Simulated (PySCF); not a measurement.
**C5H5FO2: a tour of settings**

Which settings matter for C5H5FO2 (`C=C(F)/C=C\C(=O)O`)?

The runs use PySCF 2.14.0, with density-fitted response routines of our own; the level of theory stands in each step. All values are computed, except where a source is named. Atoms are numbered from 0 throughout.

### 1 The starting structure

13 atoms, charge 0, multiplicity 1; geometry from: GFN2-xTB.

Bonds of the start (Å): C0–C1 1.33, C1–F2 1.35, C1–C3 1.45, C3–C4 1.33, C4–C5 1.49, C5–O6 1.20, C5–O7 1.34, C0–H8 1.07, C0–H9 1.07, C3–H10 1.08, C4–H11 1.08, O7–H12 0.97.

### 2 TDDFT and polarisability: wB97X/6-31G* in acetonitrile

Job settings and geometry (Å):

```
{"job": {"kind": "uv", "xc": "wB97X", "basis": "6-31G*", "solvent": "acetonitrile", "nstates": 3, "ntriplets": 0, "tda": true, "scf": {"conv": 1e-07}, "grid": 3}, "charge": 0, "multiplicity": 1}
C     -1.781637    -1.624251     0.503773
C     -0.810297    -0.719481     0.441938
F     -0.954906     0.431181     1.133615
C      0.432579    -0.870386    -0.290654
C      1.327827     0.088390    -0.530386
C      1.183589     1.515967    -0.139305
O      1.968345     2.113343     0.546804
O      0.105971     2.082347    -0.689451
H     -2.673235    -1.442791     1.075958
H     -1.704575    -2.553046    -0.027628
H      0.620125    -1.877880    -0.634034
H      2.264536    -0.144666    -1.015292
H      0.017290     3.001758    -0.393068
```

With the program's defaults for keys left out, this is: TDA wB97X/6-31G*, vertical, IEF-PCM acetonitrile (non-equilibrium linear response), core orbitals frozen in the response.

Started as:

```
OMP_NUM_THREADS=1 python probes_run.py task.json out
```

One launch serves the whole session: the jobs run in the order shown.

The program printed:

```text
final grid: 162056 points
cycle   1  E = -443.4690259422  dE =  1.660e+00  |g| = 1.039e+00  |ddm| = 3.591e+00
cycle   2  E = -443.4407971078  dE =  2.823e-02  |g| = 1.189e+00  |ddm| = 1.445e+00
cycle   3  E = -443.6826933622  dE = -2.419e-01  |g| = 1.022e-01  |ddm| = 7.664e-01
cycle   4  E = -443.6843479015  dE = -1.655e-03  |g| = 6.210e-02  |ddm| = 1.066e-01
cycle   5  E = -443.6850955582  dE = -7.477e-04  |g| = 8.497e-03  |ddm| = 4.762e-02
cycle   6  E = -443.6851258025  dE = -3.024e-05  |g| = 2.985e-03  |ddm| = 1.472e-02
cycle   7  E = -443.6851294333  dE = -3.631e-06  |g| = 1.147e-03  |ddm| = 4.730e-03
cycle   8  E = -443.6851300907  dE = -6.575e-07  |g| = 3.877e-04  |ddm| = 2.234e-03
cycle   9  E = -443.6851301588  dE = -6.803e-08  |g| = 1.195e-04  |ddm| = 7.517e-04
converged SCF energy = -443.6851301588

Static polarisability (au): isotropic 75.628, principal 36.948 62.258 127.678

Singlet excitations
state   eV       nm        f      main configurations
  1   5.5719    222.5   0.24390   H->L 0.43, H-1->L 0.28, H-1->L+1 0.21
  2   6.1626    201.2   0.65779   H->L 0.51, H-1->L 0.32, H-1->L+1 0.11
  3   7.2714    170.5   0.04520   H->L+1 0.40, H-1->L 0.18, H-1->L+1 0.17
```

Run time: 14 s. Hardware: 1 thread of Intel Xeon Platinum 8488C, shared host; peak memory 0.67 GiB.

The orbitals next to the gap, with their largest atomic shares:

```
orbital      eV                      atoms
 HOMO−3  -11.69  C3 25 %, O7 21 %, C4 18 %
 HOMO−2  -11.57   O6 38 %, O7 32 %, C3 8 %
 HOMO−1  -10.60   O6 63 %, O7 10 %, C5 7 %
   HOMO   -9.11  C0 36 %, C4 24 %, C1 16 %
   LUMO    0.90  C4 26 %, C3 23 %, C0 23 %
 LUMO+1    3.21   C5 40 %, O6 20 %, C1 9 %
 LUMO+2    4.70  C1 26 %, C3 19 %, C0 12 %
```

With each of the 3 states as a Gaussian band of 0.4 eV half-width at 1/e, the curve within the window shown has maxima at 202 nm (ε 28,000), 171 nm (ε 1,800) L/(mol cm). Beyond the last state computed it falls off for lack of states. The curve at chosen wavelengths:

```json
{"nm": "164", "ε (L/mol/cm)": "1043"}
{"nm": "167", "ε (L/mol/cm)": "1549"}
{"nm": "171", "ε (L/mol/cm)": "1843"}
{"nm": "174", "ε (L/mol/cm)": "1703"}
{"nm": "178", "ε (L/mol/cm)": "1487"}
{"nm": "181", "ε (L/mol/cm)": "1916"}
{"nm": "184", "ε (L/mol/cm)": "3474"}
{"nm": "188", "ε (L/mol/cm)": "8025"}
{"nm": "191", "ε (L/mol/cm)": "13180"}
{"nm": "195", "ε (L/mol/cm)": "20756"}
{"nm": "198", "ε (L/mol/cm)": "25268"}
{"nm": "201", "ε (L/mol/cm)": "27615"}
{"nm": "205", "ε (L/mol/cm)": "27077"}
{"nm": "208", "ε (L/mol/cm)": "24720"}
{"nm": "212", "ε (L/mol/cm)": "20733"}
{"nm": "215", "ε (L/mol/cm)": "17994"}
{"nm": "218", "ε (L/mol/cm)": "15743"}
{"nm": "222", "ε (L/mol/cm)": "13311"}
{"nm": "225", "ε (L/mol/cm)": "11647"}
{"nm": "229", "ε (L/mol/cm)": "9398"}
{"nm": "232", "ε (L/mol/cm)": "7685"}
{"nm": "235", "ε (L/mol/cm)": "6037"}
{"nm": "239", "ε (L/mol/cm)": "4100"}
{"nm": "242", "ε (L/mol/cm)": "2924"}
{"nm": "246", "ε (L/mol/cm)": "1753"}
{"nm": "249", "ε (L/mol/cm)": "1145"}
```

Further results of this job:

```
           property  computed
  dipole moment (D)      3.33
polarisability (Å³)     11.21
 HOMO–LUMO gap (eV)     10.01
      −ε(HOMO) (eV)      9.11
```

### 3 Indirect couplings: PBE0/6-31G

Same as in step 2 but for these lines:

```diff
@@ -1,2 +1,2 @@
-{"job": {"kind": "uv", "xc": "wB97X", "basis": "6-31G*", "solvent": "acetonitrile", "nstates": 3, "ntriplets": 0, "tda": true, "scf": {"conv": 1e-07}, "grid": 3}, "charge": 0, "multiplicity": 1}
+{"job": {"kind": "j", "xc": "PBE0", "basis": "6-31G"}, "charge": 0, "multiplicity": 1}
 C     -1.781637    -1.624251     0.503773
```

With the program's defaults for keys left out, this is: PBE0/6-31G indirect spin-spin coupling, non-relativistic, gas phase.

The program printed:

```text
coarse grid: 11792 points
cycle   1  E = -443.0183317474  dE =  1.582e+00  |g| = 1.007e+00  |ddm| = 3.754e+00
cycle   2  E = -442.5396535581  dE =  4.787e-01  |g| = 1.856e+00  |ddm| = 2.699e+00
cycle   3  E = -443.2016097801  dE = -6.620e-01  |g| = 3.836e-01  |ddm| = 1.991e+00
cycle   4  E = -443.2303612489  dE = -2.875e-02  |g| = 7.843e-02  |ddm| = 3.817e-01
cycle   5  E = -443.2313931261  dE = -1.032e-03  |g| = 2.470e-02  |ddm| = 8.052e-02
cycle   6  E = -443.2315505839  dE = -1.575e-04  |g| = 6.219e-03  |ddm| = 3.156e-02
cycle   7  E = -443.2315580853  dE = -7.501e-06  |g| = 3.048e-03  |ddm| = 8.352e-03
final grid: 116920 points
cycle   8  E = -443.1761614612  dE = -3.483e-06  |g| = 1.204e-02  |ddm| = 2.489e-02
cycle   9  E = -443.1760867987  dE =  7.466e-05  |g| = 2.242e-02  |ddm| = 3.197e-02
cycle  10  E = -443.1761918723  dE = -1.051e-04  |g| = 2.971e-03  |ddm| = 2.157e-02
cycle  11  E = -443.1761936482  dE = -1.776e-06  |g| = 4.297e-04  |ddm| = 2.583e-03
cycle  12  E = -443.1761936855  dE = -3.729e-08  |g| = 8.452e-05  |ddm| = 4.254e-04
cycle  13  E = -443.1761936860  dE = -4.769e-10  |g| = 8.042e-05  |ddm| = 1.675e-04
cycle  14  E = -443.1761936876  dE = -1.613e-09  |g| = 5.527e-06  |ddm| = 8.029e-05
cycle  15  E = -443.1761936876  dE = -8.185e-12  |g| = 2.335e-06  |ddm| = 8.571e-06
converged SCF energy = -443.1761936876

Indirect spin-spin couplings (Hz)
  i      j    bonds     total        FC       PSO       DSO        SD
  0 C    1 C    1    100.139   107.562    -7.672     0.249         -
  0 C    2 F    2     35.149    42.197   -18.763    -0.158    11.872
  0 C    3 C    2     -2.176    -2.215     0.063    -0.023         -
  0 C    4 C    3     12.963    12.449     0.595    -0.080         -
  0 C    5 C    4     -2.684    -2.684     0.046    -0.047         -
  0 C    6 O    5     -0.847    -0.841    -0.042     0.037         -
  0 C    7 O    5     -0.595    -0.609    -0.007     0.022         -
  0 C    8 H    1    174.189   173.007     0.403     0.779         -
  0 C    9 H    1    171.251   170.074     0.405     0.773         -
  0 C   10 H    3      4.253     4.379    -0.145     0.018         -
  0 C   11 H    4     -4.434    -4.356     0.253    -0.331         -
  0 C   12 H    6      0.225     0.438     0.102    -0.316         -
  1 C    2 F    1   -274.847  -269.979    -7.127     1.251     1.008
  1 C    3 C    1     80.430    82.558    -2.449     0.322         -
  1 C    4 C    2    -11.879   -11.930     0.033     0.019         -
  1 C    5 C    3      5.464     5.419    -0.015     0.059         -
  1 C    6 O    4      0.880     0.855     0.000     0.024         -
  1 C    7 O    4      0.318     0.330     0.006    -0.017         -
  1 C    8 H    2    -14.556   -12.828    -1.425    -0.303         -
  1 C    9 H    2      0.485     2.120    -1.355    -0.279         -
  1 C   10 H    2      4.648     4.977    -0.328    -0.000         -
  1 C   11 H    3     13.862    14.117     0.116    -0.371         -
  1 C   12 H    5     -0.646    -0.364     0.051    -0.334         -
  2 F    3 C    2     25.937    28.165    -5.404     0.037     3.139
  2 F    4 C    3    -10.231    -5.716    -0.541     0.079    -4.054
  2 F    5 C    4      1.236     1.166    -0.364     0.406     0.027
  2 F    6 O    5      1.506     0.692     0.530     0.009     0.275
  2 F    7 O    5     -9.537   -10.849     1.952    -0.140    -0.500
  2 F    8 H    3      1.366     6.875    -4.515     0.062    -1.056
  2 F    9 H    3     21.881    27.814    -3.609    -2.091    -0.232
  2 F   10 H    3     13.769    16.693    -0.967    -1.842    -0.115
  2 F   11 H    4      1.046     1.999     0.473    -1.400    -0.026
  2 F   12 H    6     -1.860    -1.051    -0.663    -0.302     0.155
  3 C    4 C    1     96.260   104.183    -8.170     0.247         -
  3 C    5 C    2     -5.033    -5.052    -0.025     0.043         -
  3 C    6 O    3     -2.448    -2.268    -0.218     0.038         -
  3 C    7 O    3     -0.654    -0.756     0.106    -0.004         -
  3 C    8 H    3     10.687    11.029     0.112    -0.455         -
  3 C    9 H    3      6.790     6.786    -0.071     0.075         -
  3 C   10 H    1    165.730   164.485     0.179     1.065         -
  3 C   11 H    2    -10.243    -8.596    -1.318    -0.329         -
  3 C   12 H    4      0.418     0.843     0.076    -0.501         -
  4 C    5 C    1     85.583    86.687    -1.459     0.356         -
  4 C    6 O    2     -0.144    -0.952     0.792     0.017         -
  4 C    7 O    2    -16.486   -16.606     0.136    -0.017         -
  4 C    8 H    4     -3.243    -3.103     0.205    -0.344         -
  4 C    9 H    4     -4.170    -4.154     0.215    -0.231         -
  4 C   10 H    2     -9.638    -7.963    -1.358    -0.318         -
  4 C   11 H    1    176.707   175.490     0.160     1.057         -
  4 C   12 H    3      7.112     7.717     0.096    -0.701         -
  5 C    6 O    1     21.169     8.312    13.018    -0.161         -
  5 C    7 O    1     24.244    18.394     6.037    -0.188         -
  5 C    8 H    5      1.063     1.183     0.070    -0.191         -
  5 C    9 H    5      1.044     1.153     0.072    -0.181         -
  5 C   10 H    3     12.266    12.429     0.156    -0.318         -
  5 C   11 H    2     -0.573    -0.575    -0.092     0.094         -
  5 C   12 H    2     -4.380    -2.632    -1.374    -0.375         -
  6 O    8 H    6      0.473     0.391    -0.041     0.123         -
  6 O    9 H    6      0.480     0.376    -0.027     0.131         -
  6 O   10 H    4      0.514     0.372    -0.052     0.195         -
  6 O   11 H    3     -1.320    -1.515     0.123     0.072         -
  6 O   12 H    3      2.692     0.147     2.546    -0.001         -
  7 O    8 H    6      0.362     0.298    -0.016     0.080         -
  7 O    9 H    6      0.310     0.240    -0.027     0.098         -
  7 O   10 H    4      0.327     0.205    -0.049     0.171         -
  7 O   11 H    3     -2.356    -2.478    -0.065     0.188         -
  7 O   12 H    1    -65.681   -56.784    -8.259    -0.638         -
  8 H    9 H    2    -12.070   -10.233     1.529    -3.366         -
  8 H   10 H    4     -2.189    -1.078     0.535    -1.646         -
  8 H   11 H    5      1.865     2.720     0.512    -1.367         -
  8 H   12 H    7     -0.876    -0.227     0.230    -0.879         -
  9 H   10 H    4     -0.559    -1.383    -0.603     1.428         -
  9 H   11 H    5      1.727     2.200     0.336    -0.808         -
  9 H   12 H    7     -1.087    -0.209     0.362    -1.240         -
 10 H   11 H    3     14.607    14.998    -0.191    -0.200         -
 10 H   12 H    5     -1.602    -0.193     0.626    -2.035         -
 11 H   12 H    4     -0.656     1.011     0.755    -2.422         -
```

Run time: 8.9 s. Hardware: 1 thread of Intel Xeon Platinum 8488C, shared host; peak memory 0.66 GiB.

This basis has no tight s functions, so the Fermi-contact terms are rough.

Beyond four bonds or across contacts, the largest of 1 Hz or more: F2–O7 -9.5 Hz, H8–H11 1.9 Hz, F2–H12 -1.9 Hz, H9–H11 1.7 Hz.

Couplings of 1 Hz or more over one to four bonds, nine at most for each number (isotopes 13C, 19F, 1H, 17O):

```
   pair  bonds  J (Hz)  Fermi contact (Hz)  dihedral (°)
  C1–F2      1  -274.8              -270.0             –
 C4–H11      1   176.7               175.5             –
  C0–H8      1   174.2               173.0             –
  C0–H9      1   171.3               170.1             –
 C3–H10      1   165.7               164.5             –
  C0–C1      1   100.1               107.6             –
  C3–C4      1    96.3               104.2             –
  C4–C5      1    85.6                86.7             –
  C1–C3      1    80.4                82.6             –
  C0–F2      2    35.1                42.2             –
  F2–C3      2    25.9                28.2             –
  C4–O7      2   -16.5               -16.6             –
  C1–H8      2   -14.6               -12.8             –
  H8–H9      2   -12.1               -10.2             –
  C1–C4      2   -11.9               -11.9             –
 C3–H11      2   -10.2                -8.6             –
 C4–H10      2    -9.6                -8.0             –
  C3–C5      2    -5.0                -5.1             –
  F2–H9      3    21.9                27.8          -180
H10–H11      3    14.6                15.0            -4
 C1–H11      3    13.9                14.1           175
 F2–H10      3    13.8                16.7           166
  C0–C4      3    13.0                12.4           169
 C5–H10      3    12.3                12.4           179
  C3–H8      3    10.7                11.0           179
  F2–C4      3   -10.2                -5.7           -12
 C4–H12      3     7.1                 7.7           178
 C0–H11      4    -4.4                -4.4             –
  C4–H9      4    -4.2                -4.2             –
  C4–H8      4    -3.2                -3.1             –
  C0–C5      4    -2.7                -2.7             –
 H8–H10      4    -2.2                -1.1             –
  F2–C5      4     1.2                 1.2             –
 F2–H11      4     1.0                 2.0             –
```

The spin-dipole term was solved for some atoms only; pairs without it lack that part.

The response was solved for the nuclei of C, F, H alone, so couplings that need other nuclei can be missing.

Quadrupole couplings from the field gradients of the same density:

```
atom  isotope  eQq/h (MHz)     η
  O6      17O        9.787  0.01
  O7      17O       -9.538  0.51
```

### 4 Indirect couplings: PW91/def2-SVP

Same as in step 3 but for these lines:

```diff
@@ -1,2 +1,2 @@
-{"job": {"kind": "j", "xc": "PBE0", "basis": "6-31G"}, "charge": 0, "multiplicity": 1}
+{"job": {"kind": "j", "xc": "PW91", "basis": "def2-SVP"}, "charge": 0, "multiplicity": 1}
 C     -1.781637    -1.624251     0.503773
```

Method: PW91/def2-SVP indirect spin-spin coupling, non-relativistic, gas phase.

The program printed:

```text
coarse grid: 11792 points
cycle   1  E = -442.9723649997  dE =  1.232e+00  |g| = 1.130e+00  |ddm| = 4.186e+00
cycle   2  E = -441.2974788763  dE =  1.675e+00  |g| = 2.832e+00  |ddm| = 3.392e+00
cycle   3  E = -443.0263739650  dE = -1.729e+00  |g| = 9.176e-01  |ddm| = 2.995e+00
cycle   4  E = -443.2110460364  dE = -1.847e-01  |g| = 2.068e-01  |ddm| = 9.602e-01
cycle   5  E = -443.2131205173  dE = -2.074e-03  |g| = 1.725e-01  |ddm| = 3.669e-01
cycle   6  E = -443.2193273782  dE = -6.207e-03  |g| = 6.221e-02  |ddm| = 2.160e-01
cycle   7  E = -443.2204625426  dE = -1.135e-03  |g| = 1.744e-02  |ddm| = 8.062e-02
cycle   8  E = -443.2205320770  dE = -6.953e-05  |g| = 4.367e-03  |ddm| = 1.762e-02
cycle   9  E = -443.2205367374  dE = -4.660e-06  |g| = 9.791e-04  |ddm| = 5.755e-03
final grid: 116920 points
cycle  10  E = -443.3228231368  dE = -2.757e-05  |g| = 1.362e-02  |ddm| = 4.419e-02
cycle  11  E = -443.3226644589  dE =  1.587e-04  |g| = 3.121e-02  |ddm| = 3.727e-02
cycle  12  E = -443.3228537529  dE = -1.893e-04  |g| = 6.764e-03  |ddm| = 2.836e-02
cycle  13  E = -443.3228631795  dE = -9.427e-06  |g| = 1.129e-03  |ddm| = 5.840e-03
cycle  14  E = -443.3228634260  dE = -2.465e-07  |g| = 1.919e-04  |ddm| = 1.211e-03
cycle  15  E = -443.3228634337  dE = -7.755e-09  |g| = 4.926e-05  |ddm| = 2.497e-04
cycle  16  E = -443.3228634339  dE = -2.267e-10  |g| = 3.505e-05  |ddm| = 7.762e-05
cycle  17  E = -443.3228634343  dE = -3.655e-10  |g| = 9.318e-06  |ddm| = 4.851e-05
converged SCF energy = -443.3228634343

Indirect spin-spin couplings (Hz)
  i      j    bonds     total        FC       PSO       DSO        SD
  0 C    1 C    1    209.143   216.642    -7.741     0.242         -
  0 C    2 F    2     61.141    70.062   -17.608    -0.208     8.894
  0 C    3 C    2     11.559    11.525     0.059    -0.025         -
  0 C    4 C    3     10.174     9.683     0.573    -0.082         -
  0 C    5 C    4     -2.078    -2.091     0.059    -0.046         -
  0 C    6 O    5     -0.873    -0.843    -0.068     0.038         -
  0 C    7 O    5     -0.604    -0.611    -0.014     0.021         -
  0 C    8 H    1    218.725   217.739     0.255     0.730         -
  0 C    9 H    1    215.039   214.038     0.284     0.716         -
  0 C   10 H    3      1.995     2.108    -0.124     0.011         -
  0 C   11 H    4     -1.728    -1.752     0.359    -0.335         -
  1 C    2 F    1   -495.184  -490.314    -8.693     1.059     2.764
  1 C    3 C    1    147.642   150.109    -2.788     0.321         -
  1 C    4 C    2     -8.255    -8.267    -0.006     0.018         -
  1 C    5 C    3      7.758     7.735    -0.038     0.061         -
  1 C    6 O    4      0.873     0.865    -0.018     0.027         -
  1 C    7 O    4      0.273     0.272     0.020    -0.019         -
  1 C    8 H    2     -8.843    -7.214    -1.309    -0.321         -
  1 C    9 H    2      5.413     6.923    -1.218    -0.291         -
  1 C   10 H    2      8.303     8.692    -0.382    -0.007         -
  1 C   11 H    3     12.728    12.911     0.193    -0.375         -
  1 C   12 H    5     -0.344    -0.212     0.211    -0.343         -
  2 F    3 C    2     44.433    48.878    -5.848    -0.006     1.408
  2 F    4 C    3      0.509     2.886    -0.501     0.063    -1.938
  2 F    5 C    4      1.885     1.933    -0.431     0.415    -0.031
  2 F    6 O    5      1.244     0.613     0.401     0.017     0.213
  2 F    7 O    5    -24.868   -26.296     2.027    -0.148    -0.452
  2 F    8 H    3     18.091    22.865    -3.839    -0.041    -0.894
  2 F    9 H    3     47.055    51.825    -3.300    -2.209     0.739
  2 F   10 H    3     27.833    30.792    -1.050    -1.958     0.049
  2 F   11 H    4     -0.841    -0.190     0.875    -1.450    -0.077
  2 F   12 H    6     -1.488    -0.965    -0.386    -0.293     0.155
  3 C    4 C    1    187.669   195.849    -8.420     0.240         -
  3 C    5 C    2     -3.904    -3.871    -0.078     0.046         -
  3 C    6 O    3     -3.097    -2.959    -0.180     0.042         -
  3 C    7 O    3     -0.421    -0.538     0.123    -0.005         -
  3 C    8 H    3      8.705     8.914     0.251    -0.461         -
  3 C    9 H    3      4.481     4.497    -0.086     0.070         -
  3 C   10 H    1    216.243   215.221     0.019     1.004         -
  3 C   11 H    2     -4.421    -2.847    -1.228    -0.346         -
  3 C   12 H    4      0.308     0.531     0.289    -0.512         -
  4 C    5 C    1    159.097   160.339    -1.604     0.361         -
  4 C    6 O    2     -5.399    -6.049     0.626     0.024         -
  4 C    7 O    2    -37.856   -37.912     0.072    -0.016         -
  4 C    8 H    4      0.246     0.281     0.313    -0.348         -
  4 C    9 H    4     -1.123    -1.154     0.266    -0.235         -
  4 C   10 H    2     -4.971    -3.374    -1.261    -0.336         -
  4 C   11 H    1    226.404   225.509    -0.102     0.998         -
  4 C   12 H    3      8.328     8.645     0.402    -0.719         -
  5 C    6 O    1     19.613     8.227    11.508    -0.122         -
  5 C    7 O    1     32.670    27.102     5.737    -0.170         -
  5 C    8 H    5      0.540     0.594     0.136    -0.190         -
  5 C    9 H    5      0.517     0.575     0.122    -0.180         -
  5 C   10 H    3     13.553    13.650     0.221    -0.317         -
  5 C   11 H    2      1.302     1.348    -0.143     0.097         -
  5 C   12 H    2     -2.806    -1.268    -1.099    -0.439         -
  6 O    8 H    6      0.305     0.271    -0.094     0.128         -
  6 O    9 H    6      0.316     0.261    -0.082     0.137         -
  6 O   10 H    4      0.232     0.159    -0.131     0.204         -
  6 O   11 H    3     -1.315    -1.380    -0.025     0.090         -
  6 O   12 H    3      1.513    -0.880     2.365     0.028         -
  7 O    8 H    6      0.237     0.195    -0.035     0.078         -
  7 O    9 H    6      0.176     0.126    -0.045     0.095         -
  7 O   11 H    3     -2.689    -2.745    -0.137     0.193         -
  7 O   12 H    1    -79.409   -69.860    -9.069    -0.480         -
  8 H    9 H    2     -5.798    -5.066     2.744    -3.475         -
  8 H   10 H    4     -0.618    -0.018     1.074    -1.674         -
  8 H   11 H    5      0.634     1.071     0.947    -1.383         -
  8 H   12 H    7     -0.395    -0.094     0.593    -0.895         -
  9 H   10 H    4      0.186    -0.286    -0.946     1.418         -
  9 H   11 H    5      0.500     0.738     0.584    -0.822         -
  9 H   12 H    7     -0.507    -0.085     0.838    -1.260         -
 10 H   11 H    3      8.252     8.520    -0.019    -0.248         -
 10 H   12 H    5     -0.751    -0.060     1.381    -2.072         -
 11 H   12 H    4     -0.295     0.510     1.677    -2.481         -
```

Run time: 19 s. Hardware: 1 thread of Intel Xeon Platinum 8488C, shared host; peak memory 0.66 GiB.

The basis is not made for couplings: without tight functions at the nuclei these values are rough.

This run: J(C1,F2) -495.2 Hz, J(C4,H11) 226.4 Hz, J(C0,H8) 218.7 Hz.

[end of part 1 of 2]
